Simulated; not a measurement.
PSn: a ladder of basis sets, run with the Python package of the program (0.2.0).

`basis.py`:
```python
# -*- coding: utf-8 -*-
"""Basis-set convergence for PSn."""

import dft as az

GEOMETRY = """
Sn    0.00000    0.00000    0.00000
P     0.00000    0.00000    2.41500
"""

psn = az.Crystal.molecule()
for line in GEOMETRY.strip().splitlines():
    symbol, *xyz = line.split()
    psn = psn.atom(symbol, [float(v) for v in xyz])

calculation = psn.calculation()
calculation = calculation.functional("HF").spin("collinear", total=1)

energies = {}
for basis in ["def2-SVP", "def2-SVPD", "def2-TZVP", "def2-TZVPP"]:
    summary = calculation.basis(gaussian=basis).run().report
    size = summary["n_frozen"] + summary["n_occupied"][0] + summary["n_virtual"][0]
    energies[basis] = (summary["reference_energy_ev"] / 27.211386246, summary["free_energy_ev"] / 27.211386246)
    print(f"{basis:14s} {size:4d} orbitals  reference {energies[basis][0]:14.6f} Ha  total {energies[basis][1]:14.6f} Ha")

last = energies["def2-TZVPP"][1]
for basis, (_, total) in energies.items():
    print(f"{basis:14s} lies {27.211386 * (total - last):9.4f} eV above def2-TZVPP")
```

How far does the total energy move along this ladder of basis sets?

Against def2-SVP: def2-SVPD -4.4 mHa, def2-TZVP -121.9 mHa and def2-TZVPP -122.0 mHa. The last step alone is -0.05 mHa (these two sets differ little on atoms other than hydrogen). From the first set to the last the time grows from 2.6 to 15.0 s.

What the script printed:

Running `python basis.py` prints:
```text
def2-SVP         44 orbitals  reference    -553.960351 Ha  total    -553.960351 Ha
def2-SVPD        56 orbitals  reference    -553.964712 Ha  total    -553.964712 Ha
def2-TZVP        87 orbitals  reference    -554.082284 Ha  total    -554.082284 Ha
def2-TZVPP       92 orbitals  reference    -554.082331 Ha  total    -554.082331 Ha
def2-SVP       lies    3.3192 eV above def2-TZVPP
def2-SVPD      lies    3.2006 eV above def2-TZVPP
def2-TZVP      lies    0.0013 eV above def2-TZVPP
def2-TZVPP     lies    0.0000 eV above def2-TZVPP
```

What to keep in mind:
- The drop along the ladder measures the basis error, and is no property of the molecule.
- The geometry is a force-field or estimated start, not a minimum of this method, and the last set is no limit. Much of the fall in a total is atomic energy, which cancels in bond and reaction energies.
- def2 sets replace the cores of elements past krypton by effective core potentials.
- The run takes the species as open-shell (spin multiplicity 2), which needn't be its ground state.
- The expectation value of S² is noticeably off S(S+1) in at least one run, so that state is spin-contaminated.
- The spin state was assumed, and another may lie lower.
- Timing: 36 s on 1 thread of Arm Neoverse V2 (shared host), peak memory 0.3 GiB.
